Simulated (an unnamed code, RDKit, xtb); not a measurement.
# C6H9FS: which of the isomers drawn lies lowest?

A sample of isomers of C6H9FS is drawn. Aim: find which of them has the lowest free energy at 298.15 K, then its properties. The sample is small against all isomers, and the most stable one of this formula need not be in it.

The funnel: GFN2-xTB relaxations, single points with a density functional, relaxations at B3LYP-D3(BJ)/def2-SVP, harmonic vibrations (at GFN2-xTB), and a last energy at a higher level. All values are calculated.

**1. Candidates**

Isomers were taken from a list of plausible structures; this is a sample, not all of them. That gives 14 candidates.

```tsv
label	SMILES	spin
c104	F[C@@H]1C=CSCCC1	singlet
c273	CS[C@H]1[C@@H]2C[C@H]1[C@H]2F	singlet
c357	C[C@]1(CF)C=CSC1	singlet
c394	CC(C)(C=C=S)CF	singlet
c482	F[C@@H]1C=CCCSC1	singlet
c508	C=C[C@@H]1C[C@]1(F)SC	singlet
c528	CCC1=C(F)SCC1	singlet
c768	CC#C[C@H](F)SCC	singlet
c782	FCCC1=CSCC1	singlet
c820	CS[C@H](C)C#CCF	singlet
c936	C[C@@H]1[C@@H](S)[C@]12C[C@@H]2F	singlet
c959	C[C@]1(F)[C@@H]2C[C@H]1[C@H]2S	singlet
c968	FC[C@@H]1CC=CSC1	singlet
c982	CC#CCS[C@H](C)F	singlet
```

Candidates are built by distance geometry, with a force field where one applies, in up to four conformers (letters a to d).

**2. Search with GFN2-xTB**

All 39 starts are relaxed the same way. One of them, c959a (taken from a list of plausible isomers, embedded by distance geometry and MMFF94), in full:

start.xyz reads:

```xyz
17
c959a
C     -1.517079    -0.262818    -0.247960
C     -0.221220     0.524860    -0.218351
C      1.023239     0.196553    -1.188189
C      1.274399    -1.017145    -0.211656
C      0.994565     0.119143     0.788564
C      1.863395     1.068332    -0.106473
F     -0.574452     1.857434    -0.148863
S      3.666181     0.803800    -0.089618
H     -1.292802    -1.358459    -0.286539
H     -2.119862    -0.062946     0.634350
H     -2.045715     0.002609    -1.147623
H      1.041717     0.262594    -2.228278
H      0.605782    -1.861034    -0.264714
H      2.310251    -1.505977    -0.218086
H      0.947891     0.049169     1.868359
H      1.591500     2.164697    -0.066814
H      3.961137     1.592277    -1.131430
```

Command:

```
$ xtb start.xyz --gfn 2 --opt
```

Output, cut to the lines that bear on the results:

```text
* xtb version 6.7.1
[...]
          :  # basis functions                  47          :
[...]
          :  # electrons                        46          :
[...]
          :  Hamiltonian                  GFN2-xTB          :
[...]
          :  net charge                          0          :
          :  unpaired electrons                  0          :
[...]
   *** convergence criteria satisfied after 11 iterations ***
[...]
   *** GEOMETRY OPTIMIZATION CONVERGED AFTER 7 ITERATIONS ***
[...]
   *** convergence criteria satisfied after 3 iterations ***
[...]
         ::                     SUMMARY                     ::
         :::::::::::::::::::::::::::::::::::::::::::::::::::::
         :: total energy             -25.352130448456 Eh    ::
         :: gradient norm              0.000545955403 Eh/a0 ::
         :: HOMO-LUMO gap              4.536666247026 eV    ::
         ::.................................................::
         :: SCC energy               -25.606839684417 Eh    ::
         :: -> isotropic ES            0.020932646177 Eh    ::
         :: -> anisotropic ES          0.000729710892 Eh    ::
         :: -> anisotropic XC          0.006699735549 Eh    ::
         :: -> dispersion             -0.012679759733 Eh    ::
         :: repulsion energy           0.254709235961 Eh    ::
         :: add. restraining           0.000000000000 Eh    ::
         :: total charge              -0.000000000000 e     ::
         :::::::::::::::::::::::::::::::::::::::::::::::::::::
[...]
        23        2.0000           -0.3749053             -10.2017 (HOMO)
        24                         -0.2081859              -5.6650 (LUMO)
[...]
     #   Z          covCN         q      C6AA      α(0)
     1   6          3.754    -0.117    22.799     6.809
     2   6          4.250     0.169    17.815     5.994
     3   6          4.574    -0.023    20.892     6.491
     4   6          4.317    -0.063    21.624     6.604
     5   6          4.577    -0.018    20.804     6.478
     6   6          4.391     0.041    19.793     6.318
     7   9          0.785    -0.269    11.973     4.087
     8  16          1.911    -0.291   153.646    20.863
     9   1          0.925     0.052     2.298     2.371
    10   1          0.925     0.062     2.171     2.304
    11   1          0.925     0.062     2.179     2.308
    12   1          0.925     0.039     2.456     2.450
    13   1          0.925     0.036     2.499     2.472
    14   1          0.925     0.062     2.180     2.309
[...]
     #   Z sym  total        # sym  WBO       # sym  WBO       # sym  WBO
 ---------------------------------------------------------------------------
     1   6      3.992 --     2      1.002    11      0.979    10      0.979
                             9      0.978
     2   6      3.884 --     1      1.002     3      0.948     5      0.947
                             7      0.904
     3   6      3.967 --     4      0.979    12      0.965     6      0.965
                             2      0.948
     4   6      3.974 --     3      0.979     5      0.978    13      0.971
                            14      0.969
     5   6      3.967 --     4      0.978     6      0.974    15      0.965
                             2      0.947
     6   6      3.954 --     8      0.977     5      0.974    16      0.966
                             3      0.965
     7   9      1.002 --     2      0.904
[...]
molecular dipole:
                 x           y           z       tot (Debye)
 q only:       -0.325      -0.660      -0.348
   full:       -0.571      -0.562      -0.448       2.333
molecular quadrupole (traceless):
[...]
          | TOTAL ENERGY              -25.352130448456 Eh   |
          | GRADIENT NORM               0.000545955403 Eh/α |
          | HOMO-LUMO GAP               4.536666247026 eV   |
           -------------------------------------------------
[...]
```

**3. Distinct minima at GFN2-xTB**

39 of the 39 relaxations converged; 4 ended on a minimum already found. 35 distinct structures remain, the lowest 22 here:

```tsv
label	start	SMILES after	spin	energy (kcal/mol)
c528a	drawn	CCC1=C(F)SCC1	singlet	0.0
c528b	drawn	CCC1=C(F)SCC1	singlet	0.0
c782a	drawn	FCCC1=CSCC1	singlet	0.1
c357c	drawn	C[C@]1(CF)C=CSC1	singlet	0.3
c782d	drawn	FCCC1=CSCC1	singlet	0.4
c357d	drawn	C[C@]1(CF)C=CSC1	singlet	0.4
c357a	drawn	C[C@]1(CF)C=CSC1	singlet	0.8
c782b	drawn	FCCC1=CSCC1	singlet	1.0
c968b	drawn	FC[C@@H]1CC=CSC1	singlet	1.3
c968a	drawn	FC[C@@H]1CC=CSC1	singlet	1.4
c968c	drawn	FC[C@@H]1CC=CSC1	singlet	1.4
c968d	drawn	FC[C@@H]1CC=CSC1	singlet	1.9
c104a	drawn	F[C@@H]1C=CSCCC1	singlet	4.9
c482a	drawn	F[C@@H]1C=CCCSC1	singlet	8.2
c482b	drawn	F[C@@H]1C=CCCSC1	singlet	10.7
c394c	drawn	CC(C)(C=C=S)CF	singlet	20.9
c394a	drawn	CC(C)(C=C=S)CF	singlet	20.9
c394b	drawn	CC(C)(C=C=S)CF	singlet	21.6
c394d	drawn	CC(C)(C=C=S)CF	singlet	21.6
c936a	drawn	C[C@@H]1[C@@H](S)[C@]12C[C@@H]2F	singlet	26.3
c508a	drawn	C=C[C@@H]1C[C@]1(F)SC	singlet	30.3
c959a	drawn	C[C@]1(F)[C@@H]2C[C@H]1[C@H]2S	singlet	30.6
```

**4. Screening with a density functional**

A choice of the minima (the low ones first, few conformers of a pattern, up to a cap) and the lowest that fell apart get a single point at r2SCAN-D4/def2-SVP on the tight-binding geometry, and one at HF/STO-3G for comparison. The lowest singlets are also tried as triplets at the same geometry (label ending in t). Within 30 kcal/mol but not screened, among others: c357a, c782b, c968c, c968d, c394b, c394d. The first, c528a:

input.yaml reads:

```yaml
crystal:
  periodic: [false, false, false]
  atoms:
    - {symbol: C, position_ang: [-1.185599, 0.339560, 0.843039]}
    - {symbol: C, position_ang: [0.134034, -0.432426, 0.866360]}
    - {symbol: C, position_ang: [1.212274, 0.286582, 0.118445]}
    - {symbol: C, position_ang: [2.285243, 0.845204, 0.668381]}
    - {symbol: C, position_ang: [2.515945, 0.941306, -1.854010]}
    - {symbol: C, position_ang: [1.134732, 0.498077, -1.369321]}
    - {symbol: F, position_ang: [2.577937, 0.845232, 1.970952]}
    - {symbol: S, position_ang: [3.413438, 1.649451, -0.421260]}
    - {symbol: H, position_ang: [-1.934925, -0.187493, 1.428320]}
    - {symbol: H, position_ang: [-1.050752, 1.331414, 1.267513]}
    - {symbol: H, position_ang: [-1.555205, 0.443711, -0.174267]}
    - {symbol: H, position_ang: [-0.017093, -1.417927, 0.416534]}
    - {symbol: H, position_ang: [0.453490, -0.574650, 1.900208]}
    - {symbol: H, position_ang: [3.107458, 0.097994, -2.211902]}
    - {symbol: H, position_ang: [2.471141, 1.700252, -2.631322]}
    - {symbol: H, position_ang: [0.387607, 1.267607, -1.586798]}
    - {symbol: H, position_ang: [0.828106, -0.417483, -1.878609]}
basis:
  gaussian: {orbitals: def2-SVP}
magnetization: {spin_polarized: false}
hamiltonian: {xc: r2scan, dispersion: d4}
scf: {lower_state_search: "off"}
```

Command:

```
$ dft run input.yaml --threads 4 --pin off --max-ram 7830MiB --events-out events.jsonl --progress --plain --runs-dir runs
```

Output, cut to the lines that bear on the results:

```text
Warning: RAYON_NUM_THREADS=4 ignored (pool sized by the plan → 4); use --threads N
Functional definition: r2SCAN
  name "r2SCAN"
[...]
1823 factors; their error is unknown
[...]
mean field -19904.62745221 eV, -731.4815670277 hartree, gradient 1.8e-6 eV, S^2 0.000000; 0 other end points of the search recorded, 0 dependent functions left out
reference -19904.62746282 eV, -731.4815674175 hartree; 35, 35 occupied and 126, 126 virtual orbitals, 1823 factors
Total energy: -19904.74825701 eV, -731.4860065221 hartree
Checks for a lower state left out: stability, starts, cluster_reference, orbital_swaps, neighbouring_geometries, increment
```

Run time: 2.7 s. Hardware: 4 threads of Arm Neoverse V1, shared host; peak memory 0.23 GiB.

Relative energies in kcal/mol, each column from its lowest structure that stays in one piece:

```tsv
label	SMILES	spin	GFN2-xTB	HF/STO-3G	r2SCAN-D4/def2-SVP
c968b	FC[C@@H]1CC=CSC1	singlet	1.3	10.6	0.0
c968a	FC[C@@H]1CC=CSC1	singlet	1.4	9.4	0.1
c528a	CCC1=C(F)SCC1	singlet	0.0	0.0	1.8
c528b	CCC1=C(F)SCC1	singlet	0.0	0.1	1.9
c357c	C[C@]1(CF)C=CSC1	singlet	0.3	10.7	1.9
c104a	F[C@@H]1C=CSCCC1	singlet	4.9	14.2	2.3
c782a	FCCC1=CSCC1	singlet	0.1	8.3	2.4
c357d	C[C@]1(CF)C=CSC1	singlet	0.4	11.0	2.6
c782d	FCCC1=CSCC1	singlet	0.4	8.5	3.5
c482a	F[C@@H]1C=CCCSC1	singlet	8.2	19.4	7.3
c482b	F[C@@H]1C=CCCSC1	singlet	10.7	19.7	7.8
c394a	CC(C)(C=C=S)CF	singlet	20.9	53.7	16.2
c394c	CC(C)(C=C=S)CF	singlet	20.9	54.1	17.3
c936a	C[C@@H]1[C@@H](S)[C@]12C[C@@H]2F	singlet	26.3	56.2	35.0
c968bt	FC[C@@H]1CC=CSC1	triplet	–	–	86.5
c528at	CCC1=C(F)SCC1	triplet	–	–	89.2
```

**5. Relaxing the best candidates**

6 candidates are relaxed at B3LYP-D3(BJ)/def2-SVP (chosen among the lowest in one piece, one conformer a pattern). The first, c968b:

input.yaml reads:

```yaml
crystal:
  periodic: [false, false, false]
  atoms:
    - {symbol: C, position_ang: [1.003064, -0.565400, 1.032911]}
    - {symbol: C, position_ang: [-0.362453, -0.692208, 0.358191]}
    - {symbol: C, position_ang: [-0.235355, -0.547786, -1.161220]}
    - {symbol: C, position_ang: [0.050067, 0.853586, -1.606872]}
    - {symbol: C, position_ang: [-0.111596, 1.954736, -0.886538]}
    - {symbol: C, position_ang: [-1.341629, 0.327432, 0.921689]}
    - {symbol: F, position_ang: [1.767778, -1.670912, 0.749930]}
    - {symbol: S, position_ang: [-0.723325, 2.033308, 0.751747]}
    - {symbol: H, position_ang: [1.556978, 0.303980, 0.667293]}
    - {symbol: H, position_ang: [0.906805, -0.517830, 2.122665]}
    - {symbol: H, position_ang: [-0.746298, -1.694486, 0.583744]}
    - {symbol: H, position_ang: [-1.157374, -0.895192, -1.639912]}
    - {symbol: H, position_ang: [0.569183, -1.200502, -1.509662]}
    - {symbol: H, position_ang: [0.417087, 0.951787, -2.619245]}
    - {symbol: H, position_ang: [0.136718, 2.932899, -1.264689]}
    - {symbol: H, position_ang: [-2.296599, 0.270212, 0.398771]}
    - {symbol: H, position_ang: [-1.507757, 0.178691, 1.988157]}
basis:
  gaussian: {orbitals: def2-SVP}
hamiltonian: {xc: {name: B3LYP}, dispersion: d3bj}
scf: {lower_state_search: "off"}
relax: {f_tol: 0.006}
```

Command:

```
$ dft run input.yaml --threads 4 --pin off --max-ram 7830MiB --events-out events.jsonl --progress --plain --runs-dir runs
```

Output, cut to the lines that bear on the results:

```text
Warning: RAYON_NUM_THREADS=4 ignored (pool sized by the plan → 4); use --threads N
[...]
Functional definition: B3LYP
  name "B3LYP"
[...]
1813 factors; integrals over basis functions are off by at most 3.7e-4 eV
[...]
mean field -19910.85975521 eV, -731.7105999384 hartree, gradient 3.3e-6 eV, S^2 0.000000; 0 other end points of the search recorded, 0 dependent functions left out
[...]
reference -19910.86000851 eV, -731.7106092470 hartree; 35, 35 occupied and 126, 126 virtual orbitals, 1813 factors
relax step   1: F+E_penalty+E_count = -19911.74044114 eV  Δ(F+E_penalty+E_count) = +0.000e0 eV  max|allowed force component| = 6.381e-1 eV/Å  Δτ_max = 0.0000 Å  (17 SCF iters, accepted)
[...]
relax step   3: F+E_penalty+E_count = -19911.80632408 eV  Δ(F+E_penalty+E_count) = -6.776e-3 eV  max|allowed force component| = 5.956e-2 eV/Å  Δτ_max = 0.0506 Å  (20 SCF iters, accepted)
[...]
Atom 8 at     1.519929     0.338827     0.828038 Å, force    -0.000137     0.000333     0.000208 eV/Å
Atom 9 at     0.885515    -0.688746     2.150562 Å, force    -0.000127    -0.000029     0.000004 eV/Å
Atom 10 at    -0.768771    -1.674857     0.588541 Å, force    -0.000129    -0.000003     0.000164 eV/Å
Atom 11 at    -1.139977    -0.927712    -1.643132 Å, force    -0.000108    -0.000170     0.000163 eV/Å
Atom 12 at     0.586944    -1.216268    -1.495937 Å, force     0.000009     0.000043    -0.000036 eV/Å
Atom 13 at     0.444122     0.963655    -2.654255 Å, force     0.000934    -0.000016    -0.000039 eV/Å
Atom 14 at     0.118407     2.956269    -1.342754 Å, force    -0.000794     0.000102    -0.000199 eV/Å
Atom 15 at    -2.314171     0.250370     0.457577 Å, force    -0.000151    -0.000131     0.000040 eV/Å
Atom 16 at    -1.466062     0.227994     2.020222 Å, force     0.000015    -0.000110    -0.000086 eV/Å
Dipole moment:    -0.258682    -0.036527    -0.016788 e Å
Checks for a lower state left out: stability, starts, cluster_reference, orbital_swaps, neighbouring_geometries, increment
```

Wall time 36 s (4 threads of Arm Neoverse V1, shared host); peak memory 0.5 GiB.

Energy change by step (eV): 0.0000, -0.0591, -0.0659, -0.0671, -0.0682, -0.0685, -0.0686, -0.0678, -0.0686, -0.0686, -0.0686.

After the run. Some bond lengths: C1–C2 1.525 Å, C2–C3 1.536 Å, C3–C4 1.506 Å, C4–C5 1.342 Å, C2–C6 1.532 Å, C1–F7 1.385 Å, C5–S8 1.763 Å, C6–S8 1.834 Å, C1–H9 1.102 Å, C1–H10 1.104 Å, C2–H11 1.104 Å, C3–H12 1.106 Å, C3–H13 1.102 Å, C4–H14 1.095 Å, C5–H15 1.094 Å, C6–H16 1.100 Å. Some angles: C1–C2–C3 111.7°, C1–C2–C6 111.5°, C3–C2–C6 111.6°, C2–C1–F7 109.7°, C2–C3–C4 114.1°, C3–C4–C5 125.8°, C4–C5–S8 126.7°, C2–C6–S8 113.4°, C5–S8–C6 99.3°, C1–C2–H11 106.5°.

**6. Ranking at B3LYP-D3(BJ)/def2-SVP**

```tsv
label	spin	r2SCAN-D4/def2-SVP (kcal/mol)	B3LYP-D3(BJ)/def2-SVP, relaxed (kcal/mol)	time
c968b	singlet	0.0	0.0	36 s
c357c	singlet	1.9	2.0	30 s
c782a	singlet	2.4	2.0	37 s
c104a	singlet	2.3	2.3	29 s
c528a	singlet	1.8	2.7	29 s
c482a	singlet	7.3	6.1	48 s
```

c968b: Some bond lengths: C1–C2 1.525 Å, C2–C3 1.536 Å, C3–C4 1.506 Å, C4–C5 1.342 Å, C2–C6 1.532 Å, C1–F7 1.385 Å, C5–S8 1.763 Å, C6–S8 1.834 Å, C1–H9 1.102 Å, C1–H10 1.104 Å, C2–H11 1.104 Å, C3–H12 1.106 Å, C3–H13 1.102 Å, C4–H14 1.095 Å, C5–H15 1.094 Å, C6–H16 1.100 Å. Some angles: C1–C2–C3 111.7°, C1–C2–C6 111.5°, C3–C2–C6 111.6°, C2–C1–F7 109.7°, C2–C3–C4 114.1°, C3–C4–C5 125.8°, C4–C5–S8 126.7°, C2–C6–S8 113.4°, C5–S8–C6 99.3°, C1–C2–H11 106.5°.

c357c: Some bond lengths: C1–C2 1.533 Å, C2–C3 1.536 Å, C2–C4 1.520 Å, C4–C5 1.340 Å, C2–C6 1.547 Å, C3–F7 1.387 Å, C5–S8 1.769 Å, C6–S8 1.847 Å, C1–H9 1.100 Å, C1–H10 1.102 Å, C1–H11 1.100 Å, C3–H12 1.102 Å, C3–H13 1.103 Å, C4–H14 1.092 Å, C5–H15 1.092 Å, C6–H16 1.101 Å. Some angles: C1–C2–C3 110.1°, C1–C2–C4 113.8°, C1–C2–C6 111.1°, C3–C2–C4 107.0°, C3–C2–C6 109.5°, C4–C2–C6 105.2°, C2–C3–F7 110.5°, C2–C4–C5 114.7°, C4–C5–S8 115.2°, C2–C6–S8 107.4°.

c782a: Some bond lengths: C1–C2 1.524 Å, C2–C3 1.501 Å, C3–C4 1.344 Å, C3–C6 1.517 Å, C5–C6 1.535 Å, C1–F7 1.388 Å, C4–S8 1.769 Å, C5–S8 1.851 Å, C1–H9 1.104 Å, C1–H10 1.104 Å, C2–H11 1.106 Å, C2–H12 1.103 Å, C4–H13 1.092 Å, C5–H14 1.098 Å, C5–H15 1.101 Å, C6–H16 1.099 Å. Some angles: C1–C2–C3 114.6°, C2–C1–F7 110.9°, C2–C3–C4 125.1°, C2–C3–C6 121.5°, C4–C3–C6 113.3°, C3–C4–S8 115.8°, C3–C6–C5 107.2°, C6–C5–S8 106.7°, C4–S8–C5 89.8°, C1–C2–H11 107.7°.

c104a: Some bond lengths: C1–C2 1.507 Å, C2–C3 1.343 Å, C4–C5 1.527 Å, C1–C6 1.526 Å, C5–C6 1.532 Å, C1–F7 1.399 Å, C3–S8 1.765 Å, C4–S8 1.833 Å, C1–H9 1.108 Å, C2–H10 1.095 Å, C3–H11 1.095 Å, C4–H12 1.100 Å, C4–H13 1.101 Å, C5–H14 1.102 Å, C5–H15 1.105 Å, C6–H16 1.101 Å. Some angles: C1–C2–C3 129.6°, C2–C1–C6 115.2°, C2–C1–F7 106.2°, C6–C1–F7 107.9°, C2–C3–S8 129.8°, C4–C5–C6 114.6°, C5–C4–S8 115.3°, C1–C6–C5 114.8°, C3–S8–C4 101.0°, C1–C2–H10 113.0°.

**7. Vibrations and thermal terms**

The lowest few in one piece go on as finalists (c482a drops out). In this search the thermal terms come from GFN2-xTB at its own nearest minimum. The first, c968b:

start.xyz reads:

```xyz
17
c968b
C      1.003689    -0.607199     1.055773
C     -0.353616    -0.676644     0.364930
C     -0.221063    -0.546497    -1.160294
C      0.055673     0.854894    -1.636501
C     -0.133047     1.977242    -0.924809
C     -1.329080     0.357536     0.936073
F      1.800911    -1.655370     0.625442
S     -0.764109     2.088821     0.717485
H      1.519929     0.338827     0.828038
H      0.885515    -0.688746     2.150562
H     -0.768771    -1.674857     0.588541
H     -1.139977    -0.927712    -1.643132
H      0.586944    -1.216268    -1.495937
H      0.444122     0.963655    -2.654255
H      0.118407     2.956269    -1.342754
H     -2.314171     0.250370     0.457577
H     -1.466062     0.227994     2.020222
```

Command:

```
$ xtb start.xyz --gfn 2 --ohess tight
```

Output, cut to the lines that bear on the results:

```text
* xtb version 6.7.1
[...]
          :  # basis functions                  47          :
[...]
          :  # electrons                        46          :
[...]
          :  Hamiltonian                  GFN2-xTB          :
[...]
          :  net charge                          0          :
          :  unpaired electrons                  0          :
[...]
   *** convergence criteria satisfied after 11 iterations ***
[...]
   *** GEOMETRY OPTIMIZATION CONVERGED AFTER 10 ITERATIONS ***
[...]
   *** convergence criteria satisfied after 3 iterations ***
[...]
         ::                     SUMMARY                     ::
         :::::::::::::::::::::::::::::::::::::::::::::::::::::
         :: total energy             -25.398787093183 Eh    ::
         :: gradient norm              0.000355730595 Eh/a0 ::
         :: HOMO-LUMO gap              3.930454431476 eV    ::
         ::.................................................::
         :: SCC energy               -25.684638022451 Eh    ::
         :: -> isotropic ES            0.016596736429 Eh    ::
         :: -> anisotropic ES          0.001084836629 Eh    ::
         :: -> anisotropic XC          0.007769425856 Eh    ::
         :: -> dispersion             -0.014006356657 Eh    ::
         :: repulsion energy           0.285850929268 Eh    ::
         :: add. restraining           0.000000000000 Eh    ::
         :: total charge              -0.000000000000 e     ::
         :::::::::::::::::::::::::::::::::::::::::::::::::::::
[...]
        23        2.0000           -0.3640489              -9.9063 (HOMO)
        24                         -0.2196073              -5.9758 (LUMO)
[...]
molecular dipole:
                 x           y           z       tot (Debye)
 q only:       -0.543       0.032      -0.182
   full:       -0.620      -0.170      -0.300       1.804
molecular quadrupole (traceless):
[...]
          | TOTAL ENERGY              -25.398787093185 Eh   |
          | TOTAL ENTHALPY            -25.253728654718 Eh   |
          | TOTAL FREE ENERGY         -25.295777834427 Eh   |
          | GRADIENT NORM               0.000355673183 Eh/α |
[...]
```

**8. Zero-point energy and free-energy terms**

As xtb prints them, at 298.15 K, with its own treatment of low modes:

```tsv
label	SMILES	spin	lowest mode (cm⁻¹)	zero-point (kcal/mol)	G − E (kcal/mol)
c968b	FC[C@@H]1CC=CSC1	singlet	76	85.4	64.6
c357c	C[C@]1(CF)C=CSC1	singlet	48	84.8	63.8
c782a	FCCC1=CSCC1	singlet	36	85.1	63.7
c104a	F[C@@H]1C=CSCCC1	singlet	92	85.6	65.3
c528a	CCC1=C(F)SCC1	singlet	45	85.2	63.9
```

[end of part 1 of 2]
